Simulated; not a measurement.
# AlIr: one candidate of a structure search, part 2 of 3

Aim: relax a trial structure of AlIr and see where it ends.

DFT PBE, scalar-relativistic, plane waves, PAW. Earlier steps stand in the parts before.

**3. Coarse relaxation**

input.yaml

```yaml
crystal:
  lattice:
    - [4.26763288, 0.0, 0.0]
    - [-2.13381644, 3.69587849, 0.0]
    - [0.0, 0.0, 4.66770623]
  atoms:
    - { symbol: Al, position: [0.0, 0.0, 0.7723817] }
    - { symbol: Al, position: [0.0, 0.0, 0.2276183] }
    - { symbol: Ir, position: [0.33333333, 0.66666667, 0.0] }
    - { symbol: Ir, position: [0.66666667, 0.33333333, 0.0] }
basis:
  ecutwfc: 420
kpoints:
  mp_grid: { grid: [6, 6, 4] }
hamiltonian:
  xc: pbe
scf:
  occupations: { method: gaussian, width: 0.1 }
  lower_state_search: "off"
output:
  forces: true
  stress: true
  eigenvalues: true
relax:
  adjacent_minimum: "off"
  f_tol: 0.04
  max_steps: 70
  cell: { stress_tol: 0.4 }
```

On the command line:

```console
> dft run input.yaml --threads 1 --pin off --max-ram 2560MiB --backend cpu --events-out ev --progress --plain --runs-dir out
```

What it wrote:

```text
Warning: RAYON_NUM_THREADS=1 ignored (pool sized by the plan → 1); use --threads N
Engine: dft, x86_64-unknown-linux-gnu
Pseudopotentials: kind: paw
Pseudopotential: Al, paw, valence charge 3, recommended cutoff 420 eV (normal), Al.paw
Pseudopotential: Ir, paw, valence charge 17, recommended cutoff 420 eV (normal), Ir.paw
Functional definition: PBE
  parameter kappa = 0.804
  parameter beta = 0.06672455060314922
  exchange = pbe_x(kappa = kappa, mu = beta*pi^2/3)
  correlation = pbe_c(beta = beta)
Crystal: 4 atoms, lattice volume = 73.622 Å³
Basis set: ecut = 420 eV, 1461 PW (Γ), exchange–correlation on 60×60×64 points (8 copies of the dense FFT grid, shifted against one another)
Bands: 24, of which v1, the nominal top of the filled ones, is band 20 counted from 1 (19 counted from 0)
Symmetry: 24 space group operations
Space group: P6/mmm (ITA 191), of the structure as read, at distance tolerance 4.2e-5 Å
k-points: 21 of 144
Non-local potential: Al, projectors of the file, l = 0: 2, l = 1: 2, l = 2: 1
Non-local potential: Ir, projectors of the file, l = 0: 3, l = 1: 2, l = 2: 2, l = 3: 1
PAW form: soft (Blöchl's): semilocal exchange-correlation on the pseudo side does not see the compensation charge
PAW one-centre angular grid: Al, 110 points (default); XC on 64 Gauss nodes
PAW one-centre angular grid: Ir, 590 points (default); XC on 64 Gauss nodes
Initial density: superposition of atomic densities (neutral atoms: chi_scale 0, normalization atom), corrected by the library's trained network
Initial wavefunctions: pseudopotential atomic-orbital guess
Functional: x = pbe(κ = 0.804, μ = 0.2195149727645171), c = pbe(β = 0.06672455060314922)
SCF iter   1: F=—  HF=-24944.129778 eV  |F-HF|=—  |Δ(HF+E_count)|=         —  Δρ=7.64e-3  dr2=1.53e-2  ethr=1.77e-3  ⟨swp⟩=6.0  Hψ=2249  notcnv=0
preconditioner: auto → LDOS  [insulator: Δε(μ)=0.120 eV  Ē_g=5.893 eV  σ=0.100 eV  W_gap=0.60  n_scr=20 (ndim 8)  ℏωp=21.2 eV  f_vac=0.020  D(μ)=2.92/eV (n_scr^D=20)  ε∞_Penn≈13.9  β→1.0]
SCF iter   2: F=—  HF=-24944.128178 eV  |F-HF|=—  |Δ(HF+E_count)|=   1.60e-3  Δρ=1.92e-3  dr2=2.15e-3  ethr=3.81e-5  ⟨swp⟩=2.1  Hψ=1065  notcnv=0
SCF iter   3: F=—  HF=-24944.127349 eV  |F-HF|=—  |Δ(HF+E_count)|=   8.29e-4  Δρ=3.75e-4  dr2=1.31e-4  ethr=5.38e-6  ⟨swp⟩=2.7  Hψ=949  notcnv=0
SCF iter   4: F=—  HF=-24944.127326 eV  |F-HF|=—  |Δ(HF+E_count)|=   2.26e-5  Δρ=1.21e-4  dr2=1.54e-5  ethr=3.28e-7  ⟨swp⟩=2.0  Hψ=746  notcnv=0
SCF iter   5: F=—  HF=-24944.127368 eV  |F-HF|=—  |Δ(HF+E_count)|=   4.15e-5  Δρ=2.42e-5  dr2=5.49e-7  ethr=3.84e-8  ⟨swp⟩=2.0  Hψ=686  notcnv=0
SCF iter   6: F=-24944.127368 eV  HF=-24944.127368 eV  |F-HF|=8.86e-9  |Δ(HF+E_count)|=   3.23e-8  Δρ=3.57e-6  dr2=1.54e-8  ethr=2.50e-10  ⟨swp⟩=6.1  Hψ=2226  notcnv=0
SCF 1 converged in 6 iterations: F = -24944.127368 eV  dr2 = 1.54e-8
relax step   1: F+E_penalty+E_count = -24944.12736798 eV  Δ(F+E_penalty+E_count) = +0.000e0 eV  max|allowed force component| = 5.658e0 eV/Å  Δτ_max = 0.0000 Å  P = +15.148 GPa  Ω = 73.622 Å³  (6 SCF iters, dr2 threshold 1.00e-7 eV, accepted)
Crystal: 4 atoms, lattice volume = 78.414 Å³
Basis set: ecut = 420 eV, 1511 PW (Γ), exchange–correlation on 60×60×64 points (8 copies of the dense FFT grid, shifted against one another)
Initial density: handed on by an earlier stage of this run
Initial wavefunctions: those handed on with the density
iter 1 solved again at ethr=2.23e-4 eV; its pass at ethr=3.10e-3 eV (dr2=8.91e-2 eV) is discarded
SCF iter   1: F=—  HF=-24945.198988 eV  |F-HF|=—  |Δ(HF+E_count)|=         —  Δρ=7.93e-3  dr2=8.88e-2  ethr=2.23e-4  ⟨swp⟩=1.8  Hψ=2674  notcnv=0
preconditioner: auto → LDOS  [metal: Δε(μ)=0.063 eV  Ē_g=5.659 eV  σ=0.100 eV  W_gap=0.33  n_scr=20 (ndim 8)  ℏωp=20.5 eV  f_vac=0.041  D(μ)=5.01/eV (n_scr^D=58)  β→1.0]
SCF iter   2: F=—  HF=-24945.164998 eV  |F-HF|=—  |Δ(HF+E_count)|=   3.40e-2  Δρ=3.20e-3  dr2=4.79e-3  ethr=2.22e-4  ⟨swp⟩=2.0  Hψ=868  notcnv=0
SCF iter   3: F=—  HF=-24945.167233 eV  |F-HF|=—  |Δ(HF+E_count)|=   2.23e-3  Δρ=6.09e-4  dr2=2.71e-4  ethr=1.20e-5  ⟨swp⟩=2.0  Hψ=826  notcnv=0
SCF iter   4: F=—  HF=-24945.167259 eV  |F-HF|=—  |Δ(HF+E_count)|=   2.61e-5  Δρ=1.21e-4  dr2=1.08e-5  ethr=6.76e-7  ⟨swp⟩=2.3  Hψ=848  notcnv=0
SCF iter   5: F=—  HF=-24945.167258 eV  |F-HF|=—  |Δ(HF+E_count)|=   1.22e-6  Δρ=4.10e-5  dr2=1.91e-6  ethr=2.71e-8  ⟨swp⟩=2.6  Hψ=916  notcnv=0
SCF iter   6: F=-24945.167257 eV  HF=-24945.167257 eV  |F-HF|=1.39e-9  |Δ(HF+E_count)|=   7.00e-8  Δρ=6.18e-6  dr2=2.08e-8  ethr=1.00e-9  ⟨swp⟩=5.9  Hψ=2073  notcnv=0
SCF 2 converged in 6 iterations: F = -24945.167257 eV  dr2 = 2.08e-8
relax step   2: F+E_penalty+E_count = -24945.16725750 eV  Δ(F+E_penalty+E_count) = -1.040e0 eV  max|allowed force component| = 1.784e0 eV/Å  Δτ_max = 0.0708 Å  P = +3.722 GPa  Ω = 78.414 Å³  energy of the carried Pulay correction = -1.837e-3 eV  (6 SCF iters, dr2 threshold 4.00e-7 eV, accepted)
Crystal: 4 atoms, lattice volume = 79.906 Å³
Basis set: ecut = 420 eV, 1559 PW (Γ), exchange–correlation on 60×60×64 points (8 copies of the dense FFT grid, shifted against one another)
iter 1 solved again at ethr=1.71e-4 eV; its pass at ethr=3.10e-3 eV (dr2=6.85e-2 eV) is discarded
SCF iter   1: F=—  HF=-24945.482331 eV  |F-HF|=—  |Δ(HF+E_count)|=         —  Δρ=7.17e-3  dr2=7.04e-2  ethr=1.71e-4  ⟨swp⟩=1.4  Hψ=2797  notcnv=0
preconditioner: auto → LDOS  [metal: Δε(μ)=0.035 eV  Ē_g=5.737 eV  σ=0.100 eV  W_gap=0.19  n_scr=20 (ndim 8)  ℏωp=20.4 eV  f_vac=0.049  D(μ)=5.80/eV (n_scr^D=58)  β→1.0]
SCF iter   2: F=—  HF=-24945.468670 eV  |F-HF|=—  |Δ(HF+E_count)|=   1.37e-2  Δρ=1.95e-3  dr2=1.55e-3  ethr=1.71e-4  ⟨swp⟩=2.0  Hψ=721  notcnv=0
SCF iter   3: F=—  HF=-24945.469637 eV  |F-HF|=—  |Δ(HF+E_count)|=   9.67e-4  Δρ=9.97e-4  dr2=9.29e-4  ethr=3.88e-6  ⟨swp⟩=2.0  Hψ=911  notcnv=0
SCF iter   4: F=—  HF=-24945.469503 eV  |F-HF|=—  |Δ(HF+E_count)|=   1.35e-4  Δρ=1.09e-4  dr2=6.78e-6  ethr=2.32e-6  ⟨swp⟩=2.4  Hψ=755  notcnv=0
SCF iter   5: F=—  HF=-24945.469695 eV  |F-HF|=—  |Δ(HF+E_count)|=   1.93e-4  Δρ=1.60e-5  dr2=1.50e-7  ethr=1.00e-9  ⟨swp⟩=7.6  Hψ=2552  notcnv=0
SCF iter   6: F=-24945.469695 eV  HF=-24945.469695 eV  |F-HF|=2.05e-9  |Δ(HF+E_count)|=   3.06e-8  Δρ=3.51e-6  dr2=6.91e-9  ethr=3.76e-10  ⟨swp⟩=2.5  Hψ=1813  notcnv=0
SCF 3 converged in 6 iterations: F = -24945.469695 eV  dr2 = 6.91e-9
relax step   3: F+E_penalty+E_count = -24945.46969513 eV  Δ(F+E_penalty+E_count) = -3.024e-1 eV  max|allowed force component| = 5.782e-1 eV/Å  Δτ_max = 0.0340 Å  P = +3.446 GPa  Ω = 79.906 Å³  energy of the carried Pulay correction = -2.386e-3 eV  (6 SCF iters, dr2 threshold 4.00e-7 eV, accepted)
Crystal: 4 atoms, lattice volume = 82.477 Å³
Basis set: ecut = 420 eV, 1595 PW (Γ), exchange–correlation on 60×60×64 points (8 copies of the dense FFT grid, shifted against one another)
iter 1 solved again at ethr=6.57e-5 eV; its pass at ethr=3.10e-3 eV (dr2=2.63e-2 eV) is discarded
SCF iter   1: F=—  HF=-24945.526295 eV  |F-HF|=—  |Δ(HF+E_count)|=         —  Δρ=4.61e-3  dr2=2.69e-2  ethr=6.57e-5  ⟨swp⟩=1.3  Hψ=2815  notcnv=0
preconditioner: auto → LDOS  [metal: Δε(μ)=0.027 eV  Ē_g=5.605 eV  σ=0.100 eV  W_gap=0.15  n_scr=22 (ndim 8)  ℏωp=20.0 eV  f_vac=0.054  D(μ)=5.99/eV (n_scr^D=72)  β→1.0]
SCF iter   2: F=—  HF=-24945.520956 eV  |F-HF|=—  |Δ(HF+E_count)|=   5.34e-3  Δρ=1.61e-3  dr2=1.07e-3  ethr=6.57e-5  ⟨swp⟩=2.0  Hψ=724  notcnv=0
SCF iter   3: F=—  HF=-24945.521391 eV  |F-HF|=—  |Δ(HF+E_count)|=   4.35e-4  Δρ=6.82e-4  dr2=3.99e-4  ethr=2.67e-6  ⟨swp⟩=2.0  Hψ=889  notcnv=0
SCF iter   4: F=—  HF=-24945.521700 eV  |F-HF|=—  |Δ(HF+E_count)|=   3.09e-4  Δρ=2.62e-4  dr2=7.57e-5  ethr=9.99e-7  ⟨swp⟩=1.0  Hψ=504  notcnv=0
SCF iter   5: F=—  HF=-24945.521689 eV  |F-HF|=—  |Δ(HF+E_count)|=   1.12e-5  Δρ=5.31e-5  dr2=2.53e-6  ethr=1.89e-7  ⟨swp⟩=2.3  Hψ=711  notcnv=0
SCF iter   6: F=-24945.521688 eV  HF=-24945.521688 eV  |F-HF|=4.26e-8  |Δ(HF+E_count)|=   4.40e-7  Δρ=7.85e-6  dr2=5.58e-8  ethr=1.00e-9  ⟨swp⟩=6.0  Hψ=2152  notcnv=0
SCF 4 converged in 6 iterations: F = -24945.521688 eV  dr2 = 5.58e-8
relax step   4: F+E_penalty+E_count = -24945.52168840 eV  Δ(F+E_penalty+E_count) = -5.199e-2 eV  max|allowed force component| = 5.178e-2 eV/Å  Δτ_max = 0.0147 Å  P = -0.147 GPa  Ω = 82.477 Å³  energy of the carried Pulay correction = -3.307e-3 eV  (6 SCF iters, dr2 threshold 4.00e-7 eV, accepted)
Crystal: 4 atoms, lattice volume = 82.465 Å³
iter 1 solved again at ethr=7.05e-7 eV; its pass at ethr=3.10e-3 eV (dr2=2.82e-4 eV) is discarded
SCF iter   1: F=—  HF=-24945.521916 eV  |F-HF|=—  |Δ(HF+E_count)|=         —  Δρ=3.91e-4  dr2=2.30e-4  ethr=7.05e-7  ⟨swp⟩=3.0  Hψ=2606  notcnv=0
preconditioner: auto → LDOS  [metal: Δε(μ)=0.055 eV  Ē_g=5.607 eV  σ=0.100 eV  W_gap=0.30  n_scr=22 (ndim 8)  ℏωp=20.0 eV  f_vac=0.051  D(μ)=5.69/eV (n_scr^D=58)  β→1.0]
SCF iter   2: F=—  HF=-24945.522245 eV  |F-HF|=—  |Δ(HF+E_count)|=   3.29e-4  Δρ=1.11e-4  dr2=7.69e-6  ethr=5.76e-7  ⟨swp⟩=2.0  Hψ=701  notcnv=0
SCF iter   3: F=—  HF=-24945.522249 eV  |F-HF|=—  |Δ(HF+E_count)|=   3.82e-6  Δρ=4.97e-5  dr2=2.79e-6  ethr=1.00e-9  ⟨swp⟩=7.2  Hψ=2547  notcnv=0
SCF iter   4: F=—  HF=-24945.522249 eV  |F-HF|=—  |Δ(HF+E_count)|=   2.31e-7  Δρ=1.71e-5  dr2=4.65e-7  ethr=6.99e-9  ⟨swp⟩=1.0  Hψ=504  notcnv=0
SCF iter   5: F=-24945.522248 eV  HF=-24945.522248 eV  |F-HF|=1.25e-8  |Δ(HF+E_count)|=   5.80e-8  Δρ=3.63e-6  dr2=1.52e-8  ethr=1.00e-9  ⟨swp⟩=4.0  Hψ=1666  notcnv=0
SCF 5 converged in 5 iterations: F = -24945.522248 eV  dr2 = 1.52e-8
relax step   5: F+E_penalty+E_count = -24945.52224845 eV  Δ(F+E_penalty+E_count) = -5.600e-4 eV  max|allowed force component| = 9.379e-3 eV/Å  Δτ_max = 0.0019 Å  P = +0.041 GPa  Ω = 82.465 Å³  energy of the carried Pulay correction = -3.303e-3 eV  (5 SCF iters, dr2 threshold 4.00e-7 eV, accepted)
Basis set: ecut = 420 eV, 1595 PW (Γ), exchange–correlation on 60×60×72 points (8 copies of the dense FFT grid, shifted against one another)
Initial wavefunctions: pseudopotential atomic-orbital guess (no wavefunctions were taken with the density)
iter 1 solved again at ethr=2.22e-7 eV; its pass at ethr=3.10e-3 eV (dr2=8.87e-5 eV) is discarded
SCF iter   1: F=—  HF=-24945.534392 eV  |F-HF|=—  |Δ(HF+E_count)|=         —  Δρ=7.59e-4  dr2=4.72e-5  ethr=2.22e-7  ⟨swp⟩=3.6  Hψ=3576  notcnv=0
preconditioner: auto → LDOS  [metal: Δε(μ)=0.057 eV  Ē_g=5.606 eV  σ=0.100 eV  W_gap=0.31  n_scr=22 (ndim 8)  ℏωp=20.0 eV  f_vac=0.049  D(μ)=5.67/eV (n_scr^D=58)  β→1.0]
SCF iter   2: F=—  HF=-24945.537290 eV  |F-HF|=—  |Δ(HF+E_count)|=   2.90e-3  Δρ=1.30e-4  dr2=1.01e-5  ethr=1.18e-7  ⟨swp⟩=2.0  Hψ=929  notcnv=0
SCF iter   3: F=—  HF=-24945.537293 eV  |F-HF|=—  |Δ(HF+E_count)|=   2.70e-6  Δρ=2.61e-5  dr2=2.16e-7  ethr=2.52e-8  ⟨swp⟩=2.0  Hψ=881  notcnv=0
SCF iter   4: F=—  HF=-24945.537290 eV  |F-HF|=—  |Δ(HF+E_count)|=   2.51e-6  Δρ=3.41e-6  dr2=5.15e-9  ethr=5.39e-10  ⟨swp⟩=3.0  Hψ=963  notcnv=0
SCF iter   5: F=-24945.537290 eV  HF=-24945.537290 eV  |F-HF|=1.47e-9  |Δ(HF+E_count)|=   1.82e-8  Δρ=1.64e-6  dr2=2.04e-9  ethr=6.40e-12  ⟨swp⟩=5.6  Hψ=2030  notcnv=0
SCF 6 converged in 5 iterations: F = -24945.537290 eV  dr2 = 2.04e-9
relax step   6: F+E_penalty+E_count = -24945.53729047 eV  Δ(F+E_penalty+E_count) = -1.504e-2 eV  max|allowed force component| = 1.424e-2 eV/Å  Δτ_max = 0.0000 Å  P = +0.372 GPa  Ω = 82.465 Å³  stress off target by 8.01e-1 GPa  SCF on the basis re-selected at this cell (its energy is not comparable with the rows above)  (5 SCF iters)
basis re-selected at this cell: Δ(F+E_penalty+E_count) = -1.504e-2 eV, ΔP = +0.331 GPa vs the last step (what re-selecting the basis moved, of the pressure what is left beyond the Pulay correction that the steps carried, after the strain that the cell walked since its last selection, with what the two solves' SCF thresholds leave and, on support functions, any second-order correction that the steps lacked; it is no measure of the basis error at this ecutwfc). The dense FFT grid was sized anew with the basis: this SCF ran on 30×30×36 points, the steps before it on 30×30×32, so part of this shift can come from that change (see relax.cell in the input reference). This SCF's stress stands 8.01e-1 GPa from its target on what of the cell is left free (relax.cell.stress_tol is 4.00e-1 GPa) and its largest allowed force component is 1.42e-2 eV/Å (relax.f_tol is 4.00e-2 eV/Å): not within both, so this SCF does not close the relaxation
Crystal: 4 atoms, lattice volume = 82.883 Å³
Basis set: ecut = 420 eV, 1619 PW (Γ), exchange–correlation on 60×60×72 points (8 copies of the dense FFT grid, shifted against one another)
iter 1 solved again at ethr=1.82e-6 eV; its pass at ethr=3.10e-3 eV (dr2=7.27e-4 eV) is discarded
SCF iter   1: F=—  HF=-24945.538316 eV  |F-HF|=—  |Δ(HF+E_count)|=         —  Δρ=6.98e-4  dr2=6.56e-4  ethr=1.82e-6  ⟨swp⟩=3.2  Hψ=2727  notcnv=0
preconditioner: auto → LDOS  [metal: Δε(μ)=0.050 eV  Ē_g=5.597 eV  σ=0.100 eV  W_gap=0.27  n_scr=22 (ndim 8)  ℏωp=20.0 eV  f_vac=0.054  D(μ)=5.76/eV (n_scr^D=58)  β→1.0]
SCF iter   2: F=—  HF=-24945.538208 eV  |F-HF|=—  |Δ(HF+E_count)|=   1.08e-4  Δρ=2.29e-4  dr2=3.31e-5  ethr=1.64e-6  ⟨swp⟩=2.1  Hψ=675  notcnv=0
SCF iter   3: F=—  HF=-24945.538167 eV  |F-HF|=—  |Δ(HF+E_count)|=   4.10e-5  Δρ=9.43e-5  dr2=9.50e-6  ethr=8.27e-8  ⟨swp⟩=2.1  Hψ=774  notcnv=0
SCF iter   4: F=—  HF=-24945.538166 eV  |F-HF|=—  |Δ(HF+E_count)|=   9.56e-7  Δρ=3.29e-5  dr2=1.69e-6  ethr=2.38e-8  ⟨swp⟩=1.0  Hψ=504  notcnv=0
SCF iter   5: F=-24945.538166 eV  HF=-24945.538166 eV  |F-HF|=3.61e-8  |Δ(HF+E_count)|=   2.31e-7  Δρ=6.77e-6  dr2=4.51e-8  ethr=1.00e-9  ⟨swp⟩=4.7  Hψ=1834  notcnv=0
SCF 7 converged in 5 iterations: F = -24945.538166 eV  dr2 = 4.51e-8
relax step   7: F+E_penalty+E_count = -24945.53816609 eV  Δ(F+E_penalty+E_count) = -8.756e-4 eV  max|allowed force component| = 2.750e-2 eV/Å  Δτ_max = 0.0013 Å  P = +0.024 GPa  Ω = 82.883 Å³  energy of the carried Pulay correction = -1.181e-4 eV  (5 SCF iters, dr2 threshold 4.00e-7 eV, accepted)
iter 1 solved again at ethr=1.19e-7 eV; its pass at ethr=3.10e-3 eV (dr2=4.74e-5 eV) is discarded
SCF iter   1: F=—  HF=-24945.538285 eV  |F-HF|=—  |Δ(HF+E_count)|=         —  Δρ=6.54e-5  dr2=9.90e-8  ethr=1.19e-7  ⟨swp⟩=4.2  Hψ=3791  notcnv=0
preconditioner: auto → LDOS  [metal: Δε(μ)=0.054 eV  Ē_g=5.595 eV  σ=0.100 eV  W_gap=0.30  n_scr=22 (ndim 8)  ℏωp=20.0 eV  f_vac=0.053  D(μ)=5.71/eV (n_scr^D=58)  β→1.0]
SCF iter   2: F=—  HF=-24945.538315 eV  |F-HF|=—  |Δ(HF+E_count)|=   3.08e-5  Δρ=4.66e-6  dr2=2.58e-8  ethr=2.48e-10  ⟨swp⟩=2.9  Hψ=1016  notcnv=0
SCF iter   3: F=-24945.538315 eV  HF=-24945.538315 eV  |F-HF|=2.68e-9  |Δ(HF+E_count)|=   7.73e-9  Δρ=9.77e-7  dr2=1.04e-9  ethr=6.40e-12  ⟨swp⟩=4.8  Hψ=2278  notcnv=0
SCF 8 converged in 3 iterations: F = -24945.538315 eV  dr2 = 1.04e-9
relax step   8: F+E_penalty+E_count = -24945.53831536 eV  Δ(F+E_penalty+E_count) = -1.493e-4 eV  max|allowed force component| = 2.748e-2 eV/Å  Δτ_max = 0.0000 Å  P = +0.021 GPa  Ω = 82.883 Å³  stress off target by 2.54e-2 GPa  SCF on the basis re-selected at this cell (its energy is not comparable with the rows above)  (3 SCF iters)
basis re-selected at this cell: Δ(F+E_penalty+E_count) = -1.493e-4 eV, ΔP = -0.003 GPa vs the last step (what re-selecting the basis moved, of the pressure what is left beyond the Pulay correction that the steps carried, after the strain that the cell walked since its last selection, with what the two solves' SCF thresholds leave and, on support functions, any second-order correction that the steps lacked; it is no measure of the basis error at this ecutwfc). This SCF's stress stands 2.54e-2 GPa from its target on what of the cell is left free (relax.cell.stress_tol is 4.00e-1 GPa) and its largest allowed force component is 2.75e-2 eV/Å (relax.f_tol is 4.00e-2 eV/Å): within both
SCF converged after 3 iterations
Free energy (F): -24945.538315 eV
Harris-Foulkes:  -24945.538315 eV  (|F-HF|=2.68e-9)
Internal energy: -24945.509783 eV  (E = F + TS)
E sigma→0 (E₀):  -24945.524049 eV
Entropy (-TS):   -0.028532 eV (-7.133 meV/atom)
Fermi energy:    10.492061 eV
--- Per-component energies (eV) ---
  E_band       = -622.128759
  E_kinetic    = 1288.609187
  E_local      = -5660.694018  (includes V_loc(G=0)·N_el)
  E_nonlocal   = 167.966173
  E_hartree    = 2354.490858
  E_xc         = -612.911059
  E_vxc        = -654.652628  (∫ρ·V_xc dr)
  E_paw        = -19382.183609  (= ΣΔE_a)
  E_vpaw       = -472.339684  (= ΣTr[D̂ρ^β])
  E_aug_tail   = 0.000117  (compensation charges beyond the density's cutoff)
  E_ewald      = -3100.787432
  E_smearing   = -0.028532  (= −TS)
  E_closure    = -0.000000  (closes the sum)
  Σ components = -24945.538315   (vs F -24945.538315, Δ=0.00e0)
--- Forces (eV/Å), atoms counted from 1 ---
  atom   1  Al     0.00000000     0.00000000    -0.02748257
  atom   2  Al    -0.00000000    -0.00000000     0.02748257
  atom   3  Ir     0.00000000     0.00000000     0.00000000
  atom   4  Ir     0.00000000     0.00000000    -0.00000000
  max |Σ_I F_I| component: 3.24e-17 eV/Å
--- Stress (GPa, compression-positive) ---
        0.025426      -0.000000       0.000000
       -0.000000       0.025426       0.000000
        0.000000       0.000000       0.013488
  P = ⅓ Tr σ = 0.0214 GPa (0.214 kbar)
--- Band table (eV; the first three rows and the last of 21) ---
  k-point 0: bands = ["-81.6556", "-81.5277", "-39.0712", "-39.0712", "-38.3215", "-38.3215", "-38.2190", "-38.0345", "0.7664", "5.6951", "6.1465", "6.1465", "6.8326", "6.8326", "7.3328", "7.3328", "7.7332", "9.2259", "9.2259", "9.8974", "9.9823", "13.2364", "14.8425", "14.8425"]
  k-point 1: bands = ["-81.6556", "-81.5277", "-39.0712", "-39.0712", "-38.3216", "-38.3216", "-38.2190", "-38.0345", "0.8885", "5.2830", "6.1639", "6.1639", "6.8121", "6.8121", "7.2833", "7.3359", "7.3359", "9.1610", "9.1610", "10.0317", "11.3643", "13.3618", "15.0414", "15.0414"]
  k-point 2: bands = ["-81.6556", "-81.5277", "-39.0712", "-39.0712", "-38.3216", "-38.3216", "-38.2191", "-38.0345", "1.0272", "4.8529", "6.1818", "6.1818", "6.7921", "6.7921", "7.1209", "7.3386", "7.3386", "9.0972", "9.0972", "10.0826", "12.9982", "13.4936", "15.2823", "15.2823"]
  k-point 20: bands = ["-81.5919", "-81.5919", "-39.1612", "-38.7008", "-38.7008", "-38.2256", "-38.1271", "-38.1271", "2.9049", "4.6145", "5.3484", "5.3484", "7.0156", "7.0156", "7.3684", "7.9520", "7.9520", "8.4854", "9.1029", "9.1029", "10.7865", "11.8949", "11.8949", "12.3499"]
--- Relaxed structure (6 steps of the walk, 6 accepted, 2 SCFs on fresh bases) ---
  F+E_penalty+E_count = -24945.53831536 eV   max|allowed force component| = 2.748e-2 eV/Å   (the final SCF, on the basis selected at the relaxed cell)
  cell:  # Å, volume = 82.8833 Å³
    - [4.247622991233984, 4.3142100169045485e-33, -1.0402814817956165e-17]
    - [-2.123811495616992, 3.678549416107475, 5.201407408978082e-18]
    - [-1.1378036698148868e-17, -1.5729298088032935e-33, 5.304497428237303]
  atoms:
    - { symbol: Al, position: [5.20935069444299e-19, -3.4794419705424576e-34, 0.7466417230769108] }
    - { symbol: Al, position: [-5.209350694443002e-19, 1.1670515189806989e-34, 0.25335827692308893] }
    - { symbol: Ir, position: [0.33333333333333337, 0.6666666666666667, -1.1613864702080044e-20] }
    - { symbol: Ir, position: [0.6666666666666666, 0.33333333333333337, -1.161386470207971e-20] }
```

It took 41 s on 1 thread of Intel Xeon at 2.50GHz (Skylake/Cascade Lake), shared host; peak memory 0.38 GiB.

Relaxation path:

| step | E - E(step 1) (eV/cell) | largest force component (eV/Å) | pressure (GPa) | volume (Å³) |
| --- | --- | --- | --- | --- |
| 1 | 0.0000 | 5.6578 | 15.15 | 73.62 |
| 2 | -1.0399 | 1.7840 | 3.72 | 78.41 |
| 3 | -1.3423 | 0.5782 | 3.45 | 79.91 |
| 4 | -1.3943 | 0.0518 | -0.15 | 82.48 |
| 5 | -1.3949 | 0.0094 | 0.04 | 82.47 |
| 6 | -1.4099 | 0.0142 | 0.37 | 82.47 |
| 7 | -1.4108 | 0.0275 | 0.02 | 82.88 |
| 8 | -1.4109 | 0.0275 | 0.02 | 82.88 |

Step 1 is the start. Steps 6, 8 each repeat the geometry before them on a plane-wave basis chosen anew, so the energy can jump there without any move.

|  | before | after | change |
| --- | --- | --- | --- |
| a (Å) | 4.268 | 4.248 | -0.5 % |
| b (Å) | 4.268 | 4.248 | -0.5 % |
| c (Å) | 4.668 | 5.304 | +13.6 % |
| volume (Å³/atom) | 18.41 | 20.72 | +12.6 % |
| shortest distance (Å) | 2.125 | 2.452 | +15.4 % |
| space group (0.01 Å) | P6/mmm | P6/mmm | same |

The run keeps the 24 symmetry operations of the start, so it could not have lowered the symmetry.

(Continued in part 3 of 3.)
